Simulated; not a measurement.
# CH4BNO: vertical energies of changing the electron count from a Python script

A script is to give vertical energies of changing the electron count; the system is CH4BNO. SMILES: OC1BN1.

Computed with an electronic-structure code, driven from Python. Level of theory: Hartree-Fock/def2-SVPD.

## 1. Starting point

Bond lengths: O1–C2 1.364 Å, C2–B3 1.532 Å, C2–N4 1.391 Å, B3–N4 1.474 Å, O1–H5 1.047 Å, C2–H6 1.124 Å, B3–H7 1.233 Å, N4–H8 1.061 Å. Angles: O1–C2–B3 110.5°, O1–C2–N4 113.8°, O1–C2–H6 120.9°, B3–C2–N4 60.3°, B3–C2–H6 120.5°, N4–C2–H6 116.2°, C2–O1–H5 105.0°, C2–B3–N4 55.1°, C2–B3–H7 152.3°, N4–B3–H7 152.6°, C2–N4–B3 64.6°, C2–N4–H8 109.6°, B3–N4–H8 106.0°.

The script holds or builds the structure itself.

## 2. Script

File ch4bno_ip.py:

```python
"""Vertical ionisation energy and electron affinity of CH4BNO."""

import dft as az

BASIS_SET = "def2-SVPD"
FUNCTIONAL = "HF"


def total_energy(molecule, charge=0, unpaired=0):
    calc = (
        molecule.calculation()
        .basis(gaussian=BASIS_SET)
        .functional(FUNCTIONAL)
        .scf(lower_state_search="light")
    )
    if charge:
        calc = calc.charge(charge)
    if unpaired:
        calc = calc.spin("collinear", total=unpaired)
    return calc.run(threads=1, pin="off").report["free_energy_ev"]

ch4bno = (
    az.Crystal.molecule()
    .atom("O", (-0.4119, 0.7607, -1.0633))
    .atom("C", (-0.0338, 0.4777, 0.2158))
    .atom("B", (1.0129, -0.6411, 0.2321))
    .atom("N", (-0.3956, -0.7974, 0.6386))
    .atom("H", (-1.3324, 1.2507, -0.9714))
    .atom("H", (-0.0261, 1.2777, 1.0051))
    .atom("H", (2.152, -1.0722, 0.0432))
    .atom("H", (-0.8729, -1.3132, -0.1559))
)

# delta-SCF style differences, no relaxation
parent = total_energy(ch4bno, 0, 0)
cation = total_energy(ch4bno, 1, 1)
print(f"E(N)   = {parent:.5f} eV")
print(f"E(N-1) = {cation:.5f} eV  (1 unpaired)")
print(f"vertical ionisation energy {cation - parent:.3f} eV")
anion = total_energy(ch4bno, -1, 1)
print(f"E(N+1) = {anion:.5f} eV  (1 unpaired)")
print(f"vertical electron affinity {parent - anion:.3f} eV" + ("" if anion < parent else " (unbound in this basis)"))
print(f"fundamental gap IP - EA = {cation + anion - 2 * parent:.3f} eV")
```

## 3. The calls as engine input

The package turns the script's settings into the engine's input (first run):

```yaml
crystal:
  periodic: [false, false, false]
  atoms:
    - { symbol: O, position_ang: [-0.4119, 0.7607, -1.0633] }
    - { symbol: C, position_ang: [-0.0338, 0.4777, 0.2158] }
    - { symbol: B, position_ang: [1.0129, -0.6411, 0.2321] }
    - { symbol: "N", position_ang: [-0.3956, -0.7974, 0.6386] }
    - { symbol: H, position_ang: [-1.3324, 1.2507, -0.9714] }
    - { symbol: H, position_ang: [-0.0261, 1.2777, 1.0051] }
    - { symbol: H, position_ang: [2.152, -1.0722, 0.0432] }
    - { symbol: H, position_ang: [-0.8729, -1.3132, -0.1559] }
basis:
  gaussian:
    orbitals: def2-SVPD
hamiltonian:
  xc: hf
scf:
  lower_state_search: light
```

## 4. Launch

Started as:

```sh
$ python ch4bno_ip.py
```

Standard output:

```text
E(N)   = -5278.29833 eV
E(N-1) = -5270.02582 eV  (1 unpaired)
vertical ionisation energy 8.273 eV
E(N+1) = -5276.55010 eV  (1 unpaired)
vertical electron affinity -1.748 eV (unbound in this basis)
fundamental gap IP - EA = 10.021 eV
```

Run time: 14 s. Hardware: 1 thread of Arm Neoverse N1, shared host; peak memory 0.28 GiB.

## 5. Inputs of later runs

The engine's inputs for the other runs:

Run 2, against run 1:

```diff
@@ -16,0 +17,4 @@
+magnetization:
+  spin_polarized: true
+  initial_magnetization: 1.0
+total_charge: 1.0
```

Run 3, against run 1:

```diff
@@ -16,0 +17,4 @@
+magnetization:
+  spin_polarized: true
+  initial_magnetization: 1.0
+total_charge: -1.0
```

## 6. The runs side by side

From the records of these 3 runs:

```
run             system  unpaired or total moment  energy (eV)  <S²>  SCF cycles  CPU time (s)
  1             CH4BNO                   not set   -5278.2983  0.00          12          0.94
  2  CH4BNO, charge +1                         1   -5270.0258  0.77          74             5
  3  CH4BNO, charge -1                         1   -5276.5501  0.77          98           7.2
```

Totals carry meaning only in balanced differences at one level of theory.

## 7. Results

| quantity | value |
| --- | --- |
| vertical ionisation energy | 8.273 eV |
| vertical electron affinity | -1.748 eV |
| runs compared | 3 |

In words: The ionisation energy is a difference of two total energies at the neutral geometry. The added electron isn't bound in this basis, so the negative affinity reflects the basis as much as the molecule. At this unrelaxed geometry removing an electron costs 8.27 eV and an added one is unbound in this basis (by 1.75 eV). What to keep in mind:
- The geometry is a force-field or estimated start, not a minimum of this method, and the basis set is short of its limit. All parts are taken at fixed geometry, without zero-point energy. At an unrelaxed start these energies can be a whole eV from those at the minimum, and a small affinity can change sign.
- A negative electron affinity means that the anion is unbound here; its size hangs on the basis and tends to about zero as the basis grows, and so does its part in any gap built on it.
